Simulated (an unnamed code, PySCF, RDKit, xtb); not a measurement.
# Isomers of AlH5SeO3, a sample narrowed down, part 2 of 2

Which of a sample of isomers of AlH5SeO3 is the most stable in the gas at 298.15 K, and what are its properties? The sample is small against all isomers, and the most stable one of this formula need not be in it.

xtb, the unnamed code and PySCF; isolated molecules.

### Step 12. c565b at CCSD(T)/def2-SVP

The input, input.yaml:

```yaml
crystal:
  periodic: [false, false, false]
  atoms:
    - symbol: Al
      position_ang: [-0.520336, 0.658902, 0.498488]
    - symbol: O
      position_ang: [-3.150099, 0.783947, 2.309496]
    - symbol: O
      position_ang: [0.824866, -0.002907, 1.323439]
    - symbol: O
      position_ang: [-0.369104, 1.880626, -0.702693]
    - symbol: Se
      position_ang: [-1.967512, 2.104629, 2.158866]
    - symbol: H
      position_ang: [-2.846095, 0.114273, 1.652349]
    - symbol: H
      position_ang: [-2.572630, 2.826064, 1.012785]
    - symbol: H
      position_ang: [-1.768876, -0.357887, 0.462244]
    - symbol: H
      position_ang: [1.675557, 0.423331, 1.432142]
    - symbol: H
      position_ang: [0.209242, 1.838844, -1.465111]
basis:
  gaussian:
    orbitals: def2-SVP
correlation:
  method: ccsd_t
  frozen_orbitals: {Se: 9, H: 0, Al: 5, O: 1}
```

On the command line:

```console
$ dft run input.yaml --threads 2 --pin off --max-ram 5220MiB --events-out events.jsonl --progress --plain --runs-dir runs
```

What it wrote, shortened:

```text
Warning: RAYON_NUM_THREADS=2 ignored (pool sized by the plan → 2); use --threads N
Functional definition: HF
  name "HF"
[...]
1110 factors; integrals over basis functions are off by at most 1.4e-3 eV
[...]
mean field -78063.45806834 eV, -2868.7791706993 hartree, gradient 2.7e-6 eV, S^2 0.000000; 0 other end points of the search recorded, 0 dependent functions left out
17 core orbitals not correlated: weight in the atoms' cores, before any rotation towards them, 1.000 or more for the frozen orbitals, at most 0.000 for the correlated occupied ones
reference -78063.45806834 eV, -2868.7791706993 hartree; 21, 21 occupied and 79, 79 virtual orbitals, 1110 factors
second order -24.03052704 eV of doubles, -0.00000000 eV of singles
cycle   1  -24.07476058 eV  change   -4.4e-2 eV  update   1.1e-1
[...]
cycle  10  -24.79478115 eV  change   -1.4e-5 eV  update   2.5e-5
perturbative correction -0.56192279 eV, -0.0206502815 hartree
Total energy: -78088.81477228 eV, -2869.7110123816 hartree
```

Wall time 23 s (2 threads of Arm Neoverse V2, shared host); peak memory 0.61 GiB.

### Step 13. The ranking

Energies in kcal/mol from c654b; G adds the thermal terms to the CCSD(T)/def2-SVP + MP2/def2-TZVPP - MP2/def2-SVP energy. The columns left of the relaxed level are at the tight-binding geometries, except for labels with r, relaxed at the screening level.

| label | SMILES | spin | r2SCAN-D4/def2-SVP | PBE0-D4/def2-SVP | HF/def2-SVP | MP2/def2-SVP | CCSD(T)/def2-SVP + MP2/def2-TZVPP - MP2/def2-SVP | G | share at equilibrium | T1 |
| --- | --- | --- | --- | --- | --- | --- | --- | --- | --- | --- |
| c654b | [OH][Al]([OH])([OH])[SeH2] ‡ | singlet | 0.0 | 0.0 | 0.0 | 0.0 | 0.0 | 0.0 | 100.0 % | 0.011 |
| c565b | [OH][SeH][AlH]([OH])[OH] ‡ | singlet | 58.9 | 55.3 | 65.0 | 61.6 | 57.8 | 59.6 | < 0.1 % | 0.012 |
| c765ar | [OH][AlH]([OH])[O][SeH2] ‡ | singlet | 56.7 | 65.8 | 76.9 | 72.3 | 69.2 | 70.3 | < 0.1 % | 0.013 |

‡ marks the bonded skeleton alone, with all bonds drawn single: no Lewis structure was assigned that passes a check against the bond lengths.

Lowest found: c654b, `[OH][Al]([OH])([OH])[SeH2]` ‡, a singlet. Bond lengths: Al1–O2 1.716 Å, Al1–O3 1.717 Å, Al1–O4 1.717 Å, Al1–Se5 2.660 Å, O2–H6 0.958 Å, O3–H7 0.958 Å, O4–H8 0.958 Å, Se5–H9 1.471 Å, Se5–H10 1.471 Å. Some angles: O2–Al1–O3 117.8°, O2–Al1–O4 119.7°, O2–Al1–Se5 96.5°, O3–Al1–O4 118.1°, O3–Al1–Se5 100.0°, O4–Al1–Se5 94.5°, Al1–O2–H6 121.3°, Al1–O3–H7 120.6°, Al1–O4–H8 120.9°, Al1–Se5–H9 96.6°.

```xyz
10

Al   -1.3825    1.1981    1.3546
O    -1.8036   -0.2949    2.0880
O     0.1000    1.9278    1.8195
O    -2.6137    2.2054    0.7094
Se   -0.6803    0.1886   -1.0043
H    -2.7198   -0.5490    2.2078
H     0.6010    1.5841    2.5607
H    -2.5819    3.1563    0.8240
H     0.5225   -0.5162   -0.5355
H     0.1139    1.3509   -1.4305
```

‡ marks the bonded skeleton alone, with all bonds drawn single: no Lewis structure was assigned that passes a check against the bond lengths.

### Step 14. Density, orbitals and dipole (PBE0/def2-SVPD)

The input, input.yaml:

```yaml
crystal:
  periodic: [false, false, false]
  atoms:
    - {symbol: Al, position_ang: [-1.382464, 1.198100, 1.354638]}
    - {symbol: O, position_ang: [-1.803610, -0.294906, 2.088004]}
    - {symbol: O, position_ang: [0.100041, 1.927805, 1.819493]}
    - {symbol: O, position_ang: [-2.613690, 2.205432, 0.709422]}
    - {symbol: Se, position_ang: [-0.680253, 0.188554, -1.004314]}
    - {symbol: H, position_ang: [-2.719756, -0.548988, 2.207798]}
    - {symbol: H, position_ang: [0.601031, 1.584114, 2.560745]}
    - {symbol: H, position_ang: [-2.581882, 3.156336, 0.823963]}
    - {symbol: H, position_ang: [0.522469, -0.516181, -0.535452]}
    - {symbol: H, position_ang: [0.113862, 1.350941, -1.430526]}
basis:
  gaussian:
    orbitals: def2-SVPD
hamiltonian:
  xc: pbe0
output:
  forces: true
  orbitals: {seedname: orbitals}
```

On the command line:

```console
$ dft run input.yaml --threads 2 --pin off --max-ram 5220MiB --events-out events.jsonl --progress --plain --runs-dir runs
```

What it wrote, shortened:

```text
Warning: RAYON_NUM_THREADS=2 ignored (pool sized by the plan → 2); use --threads N
[... 2 set-up lines as earlier in the session ...]
[...]
1661 factors; integrals over basis functions are off by at most 1.1e-3 eV
[...]
mean field -78142.52289885 eV, -2871.6847496282 hartree, gradient 9.1e-6 eV, S^2 0.000000; 0 other end points of the search recorded, 0 dependent functions left out
[...]
Atom 5 at    -2.719756    -0.548988     2.207798 Å, force     0.059483    -0.040091     0.002604 eV/Å
Atom 6 at     0.601031     1.584114     2.560745 Å, force     0.025315     0.045691    -0.054288 eV/Å
Atom 7 at    -2.581882     3.156336     0.823963 Å, force    -0.042547    -0.035393    -0.054197 eV/Å
Atom 8 at     0.522469    -0.516181    -0.535452 Å, force     0.010811    -0.003596     0.015258 eV/Å
Atom 9 at     0.113862     1.350941    -1.430526 Å, force     0.006023     0.014721     0.001381 eV/Å
Dipole moment:     0.262101    -0.128099    -0.350911 e Å
```

Wall time 7.8 s (2 threads of Arm Neoverse V2, shared host); peak memory 0.55 GiB.

### Step 15. Electronic excitations (TD-PBE0/def2-SVPD)

An in-house driver calls PySCF's response routines at TD-PBE0/def2-SVPD; it has no typed input.

What it wrote:

```text
coarse grid: 41584 points
cycle   1  E = -2871.3811222207  dE = -4.857e-01  |g| = 1.244e+00  |ddm| = 3.763e+00
cycle   2  E = -2870.7807001600  dE =  6.004e-01  |g| = 2.114e+00  |ddm| = 4.443e+00
cycle   3  E = -2871.6833690145  dE = -9.027e-01  |g| = 8.052e-02  |ddm| = 2.822e+00
cycle   4  E = -2871.6845289354  dE = -1.160e-03  |g| = 3.272e-02  |ddm| = 2.184e-01
cycle   5  E = -2871.6847377005  dE = -2.088e-04  |g| = 1.436e-02  |ddm| = 5.427e-02
cycle   6  E = -2871.6847747424  dE = -3.704e-05  |g| = 2.804e-03  |ddm| = 1.695e-02
cycle   7  E = -2871.6847765117  dE = -1.769e-06  |g| = 8.056e-04  |ddm| = 5.218e-03
final grid: 85448 points
cycle   8  E = -2871.6847354306  dE =  3.897e-10  |g| = 9.769e-04  |ddm| = 3.901e-03
cycle   9  E = -2871.6847352748  dE =  1.559e-07  |g| = 1.348e-03  |ddm| = 2.983e-03
cycle  10  E = -2871.6847356358  dE = -3.611e-07  |g| = 1.780e-04  |ddm| = 1.632e-03
cycle  11  E = -2871.6847356427  dE = -6.872e-09  |g| = 1.149e-05  |ddm| = 2.246e-04
cycle  12  E = -2871.6847356427  dE = -2.456e-11  |g| = 3.687e-06  |ddm| = 1.822e-05
converged SCF energy = -2871.6847356427

Static polarisability (au): isotropic 65.161, principal 60.668 61.406 73.409

Singlet excitations
state   eV       nm        f      main configurations
  1   5.9078    209.9   0.00017   H->L+1 0.94
  2   6.1988    200.0   0.08329   H->L 0.97
  3   6.7525    183.6   0.00835   H-1->L 0.93
  4   6.7923    182.5   0.00340   H-2->L 0.68, H-1->L+1 0.26
  5   6.8490    181.0   0.00710   H-1->L+1 0.71, H-2->L 0.26
  6   6.8899    180.0   0.01886   H-2->L+1 0.96
  7   7.1584    173.2   0.10307   H->L+2 0.86, H-5->L 0.08
  8   7.5055    165.2   0.01859   H-3->L 0.63, H-1->L+2 0.19

Triplet excitations (Tamm-Dancoff, eV): 5.4911 5.8584 6.5866
```

The roots found:

| excited state | energy (eV) | strength |
| --- | --- | --- |
| 1 | 5.908 | 0.0002 |
| 2 | 6.199 | 0.0833 |
| 3 | 6.753 | 0.0083 |
| 4 | 6.792 | 0.0034 |
| 5 | 6.849 | 0.0071 |
| 6 | 6.890 | 0.0189 |
| 7 | 7.158 | 0.1031 |
| 8 | 7.505 | 0.0186 |

### Step 16. NMR shieldings (GIAO PBE0/pcSseg-1)

An in-house driver calls PySCF's response routines at GIAO PBE0/pcSseg-1; it has no typed input.

What it wrote:

```text
coarse grid: 41584 points
cycle   1  E = -2871.5852821323  dE = -5.574e-01  |g| = 1.480e+00  |ddm| = 2.923e+00
cycle   2  E = -2871.1138814690  dE =  4.714e-01  |g| = 2.095e+00  |ddm| = 2.124e+00
cycle   3  E = -2871.9062210276  dE = -7.923e-01  |g| = 1.934e-01  |ddm| = 1.482e+00
cycle   4  E = -2871.9120859843  dE = -5.865e-03  |g| = 5.039e-02  |ddm| = 1.300e-01
cycle   5  E = -2871.9123189900  dE = -2.330e-04  |g| = 1.858e-02  |ddm| = 3.546e-02
cycle   6  E = -2871.9123744611  dE = -5.547e-05  |g| = 5.162e-03  |ddm| = 1.318e-02
cycle   7  E = -2871.9123789292  dE = -4.468e-06  |g| = 7.547e-04  |ddm| = 3.866e-03
final grid: 85448 points
cycle   8  E = -2871.9123664331  dE = -3.978e-08  |g| = 8.401e-04  |ddm| = 1.539e-03
cycle   9  E = -2871.9123663801  dE =  5.294e-08  |g| = 1.062e-03  |ddm| = 1.358e-03
cycle  10  E = -2871.9123665329  dE = -1.528e-07  |g| = 1.245e-04  |ddm| = 6.663e-04
cycle  11  E = -2871.9123665356  dE = -2.688e-09  |g| = 1.712e-05  |ddm| = 9.491e-05
cycle  12  E = -2871.9123665357  dE = -5.957e-11  |g| = 3.377e-06  |ddm| = 1.306e-05
converged SCF energy = -2871.9123665357

GIAO shielding tensors (ppm)
atom      isotropic    diamagn.    paramagn.     s11        s22        s33       span
  0 Al     477.826     795.076    -317.250    414.783    507.849    510.846     96.063
  1 O      310.598     388.618     -78.020    285.029    299.885    346.880     61.851
  2 O      310.929     390.185     -79.256    282.482    301.261    349.043     66.562
  3 O      312.214     387.860     -75.646    288.659    298.675    349.309     60.650
  4 Se    2032.201    3002.995    -970.794   1801.377   1958.429   2336.796    535.419
  5 H       30.374      30.392      -0.018     22.806     23.879     44.437     21.631
  6 H       30.384      31.732      -1.348     22.749     23.812     44.592     21.843
  7 H       30.419      30.173       0.246     22.635     23.767     44.856     22.221
  8 H       28.908      31.324      -2.416     21.595     22.577     42.552     20.957
  9 H       28.789      30.299      -1.510     21.542     22.465     42.360     20.818
```

Isotropic shieldings (absolute, not shifts; non-relativistic, which misses 10 ppm and more beside bromine and heavier atoms):

| atoms | shielding (ppm) |
| --- | --- |
| Al1 | 477.8 |
| O2 | 310.6 |
| O3 | 310.9 |
| O4 | 312.2 |
| Se5 | 2032.2 |
| H6 | 30.37 |
| H7 | 30.38 |
| H8 | 30.42 |
| H9 | 28.91 |
| H10 | 28.79 |

### Step 17. The cation at the same geometry (PBE0/def2-SVPD)

input.yaml, as its differences from that of step 14:

```diff
@@ -1 +1,3 @@
+basis:
+  gaussian: {orbitals: def2-SVPD}
 crystal:
@@ -13,9 +15,4 @@
     - {symbol: H, position_ang: [0.113862, 1.350941, -1.430526]}
-basis:
-  gaussian:
-    orbitals: def2-SVPD
-hamiltonian:
-  xc: pbe0
-output:
-  forces: true
-  orbitals: {seedname: orbitals}
+hamiltonian: {xc: pbe0}
+magnetization: {spin_polarized: true, initial_magnetization: 1}
+total_charge: 1
```

On the command line:

```console
$ dft run input.yaml --threads 2 --pin off --max-ram 5220MiB --events-out events.jsonl --progress --plain --runs-dir runs
```

What it wrote, shortened:

```text
Warning: RAYON_NUM_THREADS=2 ignored (pool sized by the plan → 2); use --threads N
[... 2 set-up lines as earlier in the session ...]
[...]
1594 factors; their error is unknown
[...]
mean field -78132.62328491 eV, -2871.3209455263 hartree, gradient 3.4e-5 eV, S^2 0.758972; 4 other end points of the search recorded, 0 dependent functions left out
reference -78132.62334636 eV, -2871.3209477845 hartree; 38, 37 occupied and 136, 137 virtual orbitals, 1594 factors
Total energy: -78132.62334636 eV, -2871.3209477845 hartree
```

Run time: 22 s. Hardware: 2 threads of Arm Neoverse V2, shared host; peak memory 0.73 GiB.

Difference from the parent: 9.90 eV.

### Step 18. The anion at the same geometry (PBE0/def2-SVPD)

input.yaml, as its differences from that of step 17:

```diff
@@ -1,3 +1 @@
-basis:
-  gaussian: {orbitals: def2-SVPD}
 crystal:
@@ -15,4 +13,12 @@
     - {symbol: H, position_ang: [0.113862, 1.350941, -1.430526]}
-hamiltonian: {xc: pbe0}
-magnetization: {spin_polarized: true, initial_magnetization: 1}
-total_charge: 1
+basis:
+  gaussian:
+    orbitals: def2-SVPD
+scf:
+  lower_state_search: off
+hamiltonian:
+  xc: pbe0
+magnetization:
+  spin_polarized: true
+  initial_magnetization: 1
+total_charge: -1
```

On the command line:

```console
$ dft run input.yaml --threads 2 --pin off --max-ram 5220MiB --events-out events.jsonl --progress --plain --runs-dir runs
```

What it wrote, shortened:

```text
Warning: RAYON_NUM_THREADS=2 ignored (pool sized by the plan → 2); use --threads N
[... 2 set-up lines as earlier in the session ...]
[...]
1594 factors; their error is unknown
[...]
mean field -78142.08399231 eV, -2871.6686201104 hartree, gradient 7.6e-6 eV, S^2 0.750563; 0 other end points of the search recorded, 0 dependent functions left out
reference -78142.08403302 eV, -2871.6686216065 hartree; 39, 38 occupied and 135, 136 virtual orbitals, 1594 factors
Total energy: -78142.08403302 eV, -2871.6686216065 hartree
Checks for a lower state left out: stability, starts, cluster_reference, orbital_swaps, neighbouring_geometries, increment
```

Run time: 9.3 s. Hardware: 2 threads of Arm Neoverse V2, shared host; peak memory 0.63 GiB.

Parent less the species with the added electron: -0.44 eV. The extra electron isn't bound at this geometry, so the number measures the basis, not the molecule.

### Step 19. The triplet at the same geometry (PBE0/def2-SVPD)

input.yaml, as its differences from that of step 18:

```diff
@@ -14,11 +14,4 @@
 basis:
-  gaussian:
-    orbitals: def2-SVPD
-scf:
-  lower_state_search: off
-hamiltonian:
-  xc: pbe0
-magnetization:
-  spin_polarized: true
-  initial_magnetization: 1
-total_charge: -1
+  gaussian: {orbitals: def2-SVPD}
+magnetization: {spin_polarized: true, initial_magnetization: 2}
+hamiltonian: {xc: {name: PBE0}}
```

On the command line:

```console
$ dft run input.yaml --threads 2 --pin off --max-ram 5220MiB --events-out events.jsonl --progress --plain --runs-dir runs
```

What it wrote, shortened:

```text
Warning: RAYON_NUM_THREADS=2 ignored (pool sized by the plan → 2); use --threads N
[... 2 set-up lines as earlier in the session ...]
[...]
1594 factors; their error is unknown
[...]
mean field -78136.90985432 eV, -2871.4784740465 hartree, gradient 1.3e-5 eV, S^2 2.006422; 7 other end points of the search recorded, 0 dependent functions left out
reference -78136.90990936 eV, -2871.4784760693 hartree; 39, 37 occupied and 135, 137 virtual orbitals, 1594 factors
Total energy: -78136.90990936 eV, -2871.4784760693 hartree
```

Wall time 30 s (2 threads of Arm Neoverse V2, shared host); peak memory 0.78 GiB.

It lies 5.61 eV above the singlet.

### Step 20. Outcome

This closing draws on all 2 parts.

```
                                           quantity                                                                               value
                             lowest structure found                                               [OH][Al]([OH])([OH])[SeH2] ‡, singlet
                                      next finalist                      [OH][SeH][AlH]([OH])[OH] ‡, singlet, 59.6 kcal/mol higher in G
          share at equilibrium, among the finalists                                                                             100.0 %
                                             funnel  16 starts, 15 minima at GFN2-xTB, 7 screening runs, 2 rescued, 3 relaxed, 3 ranked
                     dipole moment (PBE0/def2-SVPD)                                                                              2.19 D
                       HOMO energy (PBE0/def2-SVPD)                                                                            -8.01 eV
                       LUMO energy (PBE0/def2-SVPD)                                                                            -0.69 eV
                     HOMO–LUMO gap (PBE0/def2-SVPD)                                                                             7.32 eV
              lowest excitation (TD-PBE0/def2-SVPD)                                                                 5.91 eV (f = 0.000)
       strongest of the states computed, same level                                                                 7.16 eV (f = 0.103)
lowest triplet excitation, same level, Tamm-Dancoff                                                                             5.49 eV
                         vertical ionisation energy                                                                             9.90 eV
                         vertical electron affinity                                  -0.44 eV (unbound: the value depends on the basis)
                      vertical triplet less singlet                                                                            +5.61 eV
```

`[OH][Al]([OH])([OH])[SeH2]` ‡ comes out lowest. Among the finalists first place is clear (59.6 kcal/mol); structures outside the list aren't covered. r2SCAN-D4/def2-SVP, PBE0-D4/def2-SVP, HF/def2-SVP and MP2/def2-SVP already put its bonding pattern lowest among the structures in one piece. Lowest found is not proven lowest: the search is finite, and each finalist counts with one conformer. Only 6 drawn patterns were tried, so whole families of isomers are missing, and the result ranks this sample alone. The lowest isomer need not be the one that is made and kept in a bottle, which depends on barriers.

‡ marks the bonded skeleton alone, with all bonds drawn single: no Lewis structure was assigned that passes a check against the bond lengths.
